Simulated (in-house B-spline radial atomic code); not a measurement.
# Lr⁹¹⁺: excited configurations in jj coupling

Aim: the energies of several excited configurations of Lr⁹¹⁺ above a reference configuration, each from its own self-consistent run.

Method: Dirac-Hartree-Fock, average of configuration, Fermi nucleus, basis-set limit. Code: in-house B-spline radial atomic code version 1.

### 1 The atom as given

- element: lawrencium (Z = 103)
- charge: +91
- electrons: 12
- configuration: 1s2 2s2 2p6 3s2
- Hamiltonian: Dirac-Coulomb
- nucleus: Fermi, rms radius 5.947 fm

Input settings:

```ini
Z = 103
electrons = 12.0
configuration = 1s2 2s2 2p6 3s2
hamiltonian = dirac
method = hf
spin_polarised = False
nucleus = fermi
rms_radius = 5.946506266393366
mass_number = 266
atomic_mass = 266.119874
speed_of_light = 137.035999084
```

The reference is known from an earlier run: -25017.515326 hartree in all. Up to eight levels, counted from the top:

```
orbital  occupation  energy (eV)  <r> (bohr)
  1s1/2           2    -164217.2     0.01142
  2s1/2           2     -39801.3     0.04646
  2p1/2           2     -38942.7     0.03692
  2p3/2           4     -31923.0     0.04832
  3s1/2           2     -16077.7      0.1154
```

### 2 Configuration 1s2 2s2 2p6 3s1 4d+1

In configurations, a minus sign after the shell means j = l − 1/2 and a plus sign j = l + 1/2; the count of electrons follows.

Settings: those of step 1 with these lines changed.

```diff
@@ -2,3 +2,3 @@
 electrons = 12.0
-configuration = 1s2 2s2 2p6 3s2
+configuration = 1s2 2s2 2p6 3s1 4d+1
 hamiltonian = dirac
```

From the run's result record (rounded, not every field):

```text
{
  "status": "converged",
  "iterations": 7,
  "energy [hartree]": {"total": -24698.7616, "kinetic": 35133.0829191, "nuclear": -61069.9723532, "coulomb": 1458.12029945, "exact_exchange": -219.992465399},
  "breit [hartree]": {"gaunt": 45.32287, "retardation": -3.719821, "frequency_dependence": -1.339492},
  "qed [hartree]": {"self_energy": 53.87708, "uehling": -16.52035, "wichmann_kroll": 0.9839014},
  "recoil [hartree]": 0.03506015,
  "total_with_corrections [hartree]": -24620.1223476,
  "orbitals [hartree, bohr; first row names the columns]": [
    ["name", "occ", "eps", "<r>"],
    ["1s1/2", 2.0, -6040.7797, 0.011419],
    ["2s1/2", 2.0, -1466.5064, 0.046464],
    ["2p1/2", 2.0, -1435.6086, 0.036894],
    ["2p3/2", 4.0, -1177.2776, 0.048279],
    ["3s1/2", 1.0, -593.65608, 0.11512],
    ["4d5/2", 1.0, -272.07777, 0.2198]
  ],
  "sum_r [bohr^k]": {"-1": 593.2885, "1": 0.7175918, "2": 0.0912387},
  "energy_minus_base [hartree]": 318.753726,
  "energy_minus_base_with_corrections [hartree]": 317.311838
}
```

It took 0.28 s on 1 thread, shared host.

energy_minus_base is the energy less that of the reference run.

### 3 Run with 1s2 2s2 2p-1 2p+4 3s2 6f-1

Settings: those of step 2 with these lines changed.

```diff
@@ -2,3 +2,3 @@
 electrons = 12.0
-configuration = 1s2 2s2 2p6 3s1 4d+1
+configuration = 1s2 2s2 2p-1 2p+4 3s2 6f-1
 hamiltonian = dirac
```

Result record:

```text
{
  "status": "converged",
  "iterations": 7,
  "energy [hartree]": {"total": -23706.5369904, "kinetic": 33540.4707455, "nuclear": -58330.1603072, "coulomb": 1280.26026838, "exact_exchange": -197.107697071},
  "breit [hartree]": {"gaunt": 40.25011, "retardation": -3.342651, "frequency_dependence": -1.380603},
  "qed [hartree]": {"self_energy": 54.2578, "uehling": -16.61826, "wichmann_kroll": 0.9847872},
  "recoil [hartree]": 0.03711427,
  "total_with_corrections [hartree]": -23632.3487002,
  "orbitals [hartree, bohr; first row names the columns]": [
    ["name", "occ", "eps", "<r>"],
    ["1s1/2", 2.0, -6065.9984, 0.011409],
    ["2s1/2", 2.0, -1479.5598, 0.046266],
    ["2p1/2", 1.0, -1452.9979, 0.036689],
    ["2p3/2", 4.0, -1190.4887, 0.048024],
    ["3s1/2", 2.0, -598.74299, 0.11459],
    ["6f5/2", 1.0, -119.82909, 0.50892]
  ],
  "sum_r [bohr^k]": {"-1": 566.6931, "1": 1.08223, "2": 0.343107},
  "energy_minus_base [hartree]": 1310.97834,
  "energy_minus_base_with_corrections [hartree]": 1305.08549
}
```

Run time: 0.28 s. Hardware: 1 thread, shared host.

### 4 1s2 2s1 2p6 3s2 6g+1

Settings: those of step 3 with these lines changed.

```diff
@@ -2,3 +2,3 @@
 electrons = 12.0
-configuration = 1s2 2s2 2p-1 2p+4 3s2 6f-1
+configuration = 1s2 2s1 2p6 3s2 6g+1
 hamiltonian = dirac
```

Result record:

```text
{
  "status": "converged",
  "iterations": 7,
  "energy [hartree]": {"total": -23673.3168759, "kinetic": 33489.3519496, "nuclear": -58278.8541907, "coulomb": 1311.1873486, "exact_exchange": -195.001983423},
  "breit [hartree]": {"gaunt": 42.65187, "retardation": -3.486976, "frequency_dependence": -1.374786},
  "qed [hartree]": {"self_energy": 51.14976, "uehling": -15.67937, "wichmann_kroll": 0.936808},
  "recoil [hartree]": 0.0330478,
  "total_with_corrections [hartree]": -23599.0865196,
  "orbitals [hartree, bohr; first row names the columns]": [
    ["name", "occ", "eps", "<r>"],
    ["1s1/2", 2.0, -6058.7245, 0.011419],
    ["2s1/2", 1.0, -1479.4222, 0.046403],
    ["2p1/2", 2.0, -1448.0546, 0.036756],
    ["2p3/2", 4.0, -1187.5124, 0.048102],
    ["3s1/2", 2.0, -597.90618, 0.11463],
    ["6g9/2", 1.0, -118.28906, 0.4735]
  ],
  "sum_r [bohr^k]": {"-1": 566.1696, "1": 1.037919, "2": 0.3006799},
  "energy_minus_base [hartree]": 1344.19845,
  "energy_minus_base_with_corrections [hartree]": 1338.34767
}
```

Wall time 0.3 s (1 thread, shared host).

### 5 Run with 1s2 2s1 2p6 3s2 4f+1

Settings: those of step 4 with these lines changed.

```diff
@@ -2,3 +2,3 @@
 electrons = 12.0
-configuration = 1s2 2s1 2p6 3s2 6g+1
+configuration = 1s2 2s1 2p6 3s2 4f+1
 hamiltonian = dirac
```

Result record:

```text
{
  "status": "converged",
  "iterations": 7,
  "energy [hartree]": {"total": -23822.4487708, "kinetic": 33639.9281759, "nuclear": -58613.5932852, "coulomb": 1346.48852005, "exact_exchange": -195.27218151},
  "breit [hartree]": {"gaunt": 42.66492, "retardation": -3.49185, "frequency_dependence": -1.373885},
  "qed [hartree]": {"self_energy": 51.14848, "uehling": -15.67812, "wichmann_kroll": 0.9367387},
  "recoil [hartree]": 0.03335659,
  "total_with_corrections [hartree]": -23748.2091309,
  "orbitals [hartree, bohr; first row names the columns]": [
    ["name", "occ", "eps", "<r>"],
    ["1s1/2", 2.0, -6055.4612, 0.011419],
    ["2s1/2", 1.0, -1476.1668, 0.046405],
    ["2p1/2", 2.0, -1444.7915, 0.036757],
    ["2p3/2", 4.0, -1184.267, 0.048106],
    ["3s1/2", 2.0, -595.03502, 0.11472],
    ["4f7/2", 1.0, -267.42213, 0.19188]
  ],
  "sum_r [bohr^k]": {"-1": 569.4195, "1": 0.7565018, "2": 0.08913667},
  "energy_minus_base [hartree]": 1195.06656,
  "energy_minus_base_with_corrections [hartree]": 1189.22505
}
```

Wall time 0.28 s (1 thread, shared host).

### 6 Configuration 1s2 2s2 2p-2 2p+3 3s2 5d-1

Settings: those of step 5 with these lines changed.

```diff
@@ -2,3 +2,3 @@
 electrons = 12.0
-configuration = 1s2 2s1 2p6 3s2 4f+1
+configuration = 1s2 2s2 2p-2 2p+3 3s2 5d-1
 hamiltonian = dirac
```

Result record:

```text
{
  "status": "converged",
  "iterations": 7,
  "energy [hartree]": {"total": -24021.8165225, "kinetic": 34678.9513839, "nuclear": -59832.1577032, "coulomb": 1334.83189355, "exact_exchange": -203.442096734},
  "breit [hartree]": {"gaunt": 42.96379, "retardation": -3.330903, "frequency_dependence": -0.9560689},
  "qed [hartree]": {"self_energy": 54.48081, "uehling": -16.86207, "wichmann_kroll": 1.002249},
  "recoil [hartree]": 0.03538306,
  "total_with_corrections [hartree]": -23944.4833241,
  "orbitals [hartree, bohr; first row names the columns]": [
    ["name", "occ", "eps", "<r>"],
    ["1s1/2", 2.0, -6055.2818, 0.011416],
    ["2s1/2", 2.0, -1475.7979, 0.046325],
    ["2p1/2", 2.0, -1447.2412, 0.036781],
    ["2p3/2", 3.0, -1187.3095, 0.048106],
    ["3s1/2", 2.0, -597.28538, 0.11472],
    ["5d3/2", 1.0, -177.28555, 0.35494]
  ],
  "sum_r [bohr^k]": {"-1": 581.2796, "1": 0.9177428, "2": 0.1914822},
  "energy_minus_base [hartree]": 995.698803,
  "energy_minus_base_with_corrections [hartree]": 992.950861
}
```

Wall time 0.27 s (1 thread, shared host).

### 7 The excitation energies

| net move | configuration | energy above the reference (eV) | with Breit, QED, recoil (eV) | largest <r> (bohr) |
| --- | --- | --- | --- | --- |
| 3s → 4d5/2 | 1s2 2s2 2p6 3s1 4d+1 | 8673.73 | 8634.49 | 0.220 |
| 2p3/2 → 5d3/2 | 1s2 2s2 2p-2 2p+3 3s2 5d-1 | 27094.3 | 27019.6 | 0.355 |
| 2s → 4f7/2 | 1s2 2s1 2p6 3s2 4f+1 | 32519.4 | 32360.5 | 0.192 |
| 2p1/2 → 6f5/2 | 1s2 2s2 2p-1 2p+4 3s2 6f-1 | 35673.5 | 35513.2 | 0.509 |
| 2s → 6g9/2 | 1s2 2s1 2p6 3s2 6g+1 | 36577.5 | 36418.3 | 0.474 |

**Reading.** The energies run from 8673.73 eV (3s → 4d5/2) to 36577.5 eV (2s → 6g9/2). 4 of them lie more than 2 % above the ionisation threshold that Koopmans' theorem gives (16077.7 eV), where such states can decay by emitting an electron. These are averages over configurations, without correlation, not spectroscopic levels.
